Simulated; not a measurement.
# C3H10OSi (trimethylsilanol) at BHLYP/6-31G(d) (spherical functions)

Aim: the vertical ionisation energy of C3H10OSi (trimethylsilanol) at BHLYP/6-31G* (spherical functions), from 2 runs. 

The results are computed with an electronic-structure code.

78 further runs of the same task are left out: 1 that didn't finish, 77 set aside as unsound or not needed.

## (1) Starting point

C3H10OSi has 15 atoms, charge 0, and is taken as a singlet. SMILES: `C[Si](C)(C)O`. Geometry: relaxed at PBE0-D4/def2-TZVP. This is one conformer, not always the lowest.

Bond lengths: C1–Si2 1.870 Å, Si2–C3 1.870 Å, Si2–C4 1.861 Å, Si2–O5 1.660 Å, C1–H6 1.094 Å, C1–H7 1.094 Å, C1–H8 1.093 Å, C3–H9 1.094 Å, C3–H10 1.093 Å, C3–H11 1.094 Å, C4–H12 1.093 Å, C4–H13 1.093 Å, C4–H14 1.093 Å, O5–H15 0.957 Å. Some angles: C1–Si2–C3 109.3°, C1–Si2–C4 111.0°, C1–Si2–O5 110.3°, C3–Si2–C4 111.0°, C3–Si2–O5 110.3°, C4–Si2–O5 104.8°, Si2–C1–H6 111.5°, Si2–C1–H7 111.0°, Si2–C1–H8 111.0°, Si2–C3–H9 111.5°.

## (2) The energy at BHLYP/6-31G(d) (spherical functions)

File run.yaml:

```yaml
crystal:
  periodic: [false, false, false]
  atoms:
    - symbol: C
      position_ang: [-1.759880, 0.191150, 0.071540]
    - symbol: Si
      position_ang: [0.089930, 0.200980, -0.204700]
    - symbol: C
      position_ang: [0.959910, 0.370300, 1.442320]
    - symbol: C
      position_ang: [0.639300, -1.339490, -1.093220]
    - symbol: O
      position_ang: [0.516200, 1.448090, -1.213440]
    - symbol: H
      position_ang: [-2.095970, 1.106050, 0.568270]
    - symbol: H
      position_ang: [-2.057470, -0.651720, 0.702020]
    - symbol: H
      position_ang: [-2.296730, 0.107790, -0.876880]
    - symbol: H
      position_ang: [0.664600, 1.288070, 1.959260]
    - symbol: H
      position_ang: [2.044780, 0.393380, 1.311290]
    - symbol: H
      position_ang: [0.718200, -0.468650, 2.101280]
    - symbol: H
      position_ang: [0.405110, -2.234400, -0.510590]
    - symbol: H
      position_ang: [1.717690, -1.322690, -1.268870]
    - symbol: H
      position_ang: [0.142180, -1.426990, -2.062380]
    - symbol: H
      position_ang: [0.312140, 2.338130, -0.925910]
basis:
  gaussian:
    orbitals: 6-31G_st_-spherical.json
hamiltonian:
  xc: {name: BHLYP}
accuracy: high
output:
  orbitals: {seedname: orbitals}
```

The basis set 6-31G* is read from a file made from the Basis Set Exchange's data (not shown).

Started as:

```
dft run run.yaml --threads 1 --pin off --max-ram 3480MiB --events-out events.jsonl --progress --plain --runs-dir runs
```

Log:

```text
Warning: RAYON_NUM_THREADS=1 ignored (pool sized by the plan → 1); use --threads N
Functional definition: BHLYP
  name "BHLYP"
  parameter a = 0.5
  exchange = (1 - a)*b88_x + a*exact_x
  correlation = lyp_c
2345 factors; integrals over basis functions are off by at most 3.8e-9 eV
mean field evaluation 1: about -13188.9992 eV, gradient 6.2e1 eV
mean field evaluation 2: about -13190.9662 eV, gradient 5.6e1 eV
mean field evaluation 4: about -13197.1622 eV, gradient 1.4e0 eV
mean field evaluation 8: about -13197.2172 eV, gradient 2.0e-2 eV
mean field evaluation 16: about -13197.2172 eV, gradient 1.1e-6 eV
mean field -13197.21719698 eV, -484.9887865937 hartree, gradient 9.6e-8 eV, S^2 0.000000; 0 other end points of the search recorded, 0 dependent functions left out
reference -13197.21722447 eV, -484.9887876043 hartree; 25, 25 occupied and 69, 69 virtual orbitals, 2345 factors
Total energy: -13197.21722447 eV, -484.9887876043 hartree
```

It took 14 s on 1 thread of Arm Neoverse V2, shared host; peak memory 0.37 GiB.

## (3) The doublet cation at the same level

File molecule.yaml:

```yaml
crystal:
  periodic: [false, false, false]
  atoms:
    - {symbol: C, position_ang: [-1.759880, 0.191150, 0.071540]}
    - {symbol: Si, position_ang: [0.089930, 0.200980, -0.204700]}
    - {symbol: C, position_ang: [0.959910, 0.370300, 1.442320]}
    - {symbol: C, position_ang: [0.639300, -1.339490, -1.093220]}
    - {symbol: O, position_ang: [0.516200, 1.448090, -1.213440]}
    - {symbol: H, position_ang: [-2.095970, 1.106050, 0.568270]}
    - {symbol: H, position_ang: [-2.057470, -0.651720, 0.702020]}
    - {symbol: H, position_ang: [-2.296730, 0.107790, -0.876880]}
    - {symbol: H, position_ang: [0.664600, 1.288070, 1.959260]}
    - {symbol: H, position_ang: [2.044780, 0.393380, 1.311290]}
    - {symbol: H, position_ang: [0.718200, -0.468650, 2.101280]}
    - {symbol: H, position_ang: [0.405110, -2.234400, -0.510590]}
    - {symbol: H, position_ang: [1.717690, -1.322690, -1.268870]}
    - {symbol: H, position_ang: [0.142180, -1.426990, -2.062380]}
    - {symbol: H, position_ang: [0.312140, 2.338130, -0.925910]}
basis:
  gaussian:
    orbitals: 6-31G_st_-spherical.json
total_charge: 1
magnetization:
  spin_polarized: true
  initial_magnetization: 1
hamiltonian:
  xc: {name: BHLYP}
accuracy: high
output: {orbitals: {seedname: orbitals}}
```

The basis set 6-31G* is read from a file made from the Basis Set Exchange's data (not shown).

Started as:

```
dft run molecule.yaml --threads 1 --pin off --max-ram 3480MiB --events-out events.jsonl --progress --plain --runs-dir runs
```

Log:

```text
Warning: RAYON_NUM_THREADS=1 ignored (pool sized by the plan → 1); use --threads N
Functional definition: BHLYP
  name "BHLYP"
  parameter a = 0.5
  exchange = (1 - a)*b88_x + a*exact_x
  correlation = lyp_c
2344 factors; integrals over basis functions are off by at most 3.8e-9 eV
mean field evaluation 1: about -13175.9482 eV, gradient 5.2e1 eV
mean field evaluation 2: about -13173.2344 eV, gradient 5.9e1 eV
mean field evaluation 4: about -13187.0250 eV, gradient 1.5e0 eV
mean field evaluation 8: about -13187.0945 eV, gradient 4.5e-1 eV
mean field evaluation 16: about -13187.0993 eV, gradient 5.2e-3 eV
mean field evaluation 32: about -13187.0993 eV, gradient 3.1e-6 eV
mean field -13187.09933551 eV, -484.6169620430 hartree, gradient 6.2e-8 eV, S^2 0.765527; 4 other end points of the search recorded, 0 dependent functions left out
reference -13187.09936247 eV, -484.6169630336 hartree; 25, 24 occupied and 69, 70 virtual orbitals, 2344 factors
Total energy: -13187.09936247 eV, -484.6169630336 hartree
```

Wall time 40 s (1 thread of Arm Neoverse V2, shared host); peak memory 0.54 GiB.

## (4) What came out

At BHLYP/6-31G* (spherical functions):

```
                                          quantity          value
                    singlet C3H10OSi: total energy  -484.98879 Eh
                     singlet C3H10OSi: HOMO energy       -9.12 eV
                     singlet C3H10OSi: LUMO energy        2.71 eV
                   singlet C3H10OSi: HOMO–LUMO gap       11.83 eV
                      doublet cation: total energy  -484.61696 Eh
doublet cation: HOMO energy (highest over α and β)      -14.71 eV
 doublet cation: LUMO energy (lowest over α and β)      -11.12 eV
                              doublet cation: ⟨S²⟩          0.766
vertical ionisation energy (to the doublet cation)      10.118 eV
```

In words: The vertical ionisation energy comes to 10.12 eV (233 kcal/mol). −ε(HOMO) before ionisation, 9.12 eV, is 1.00 eV below this ionisation energy.
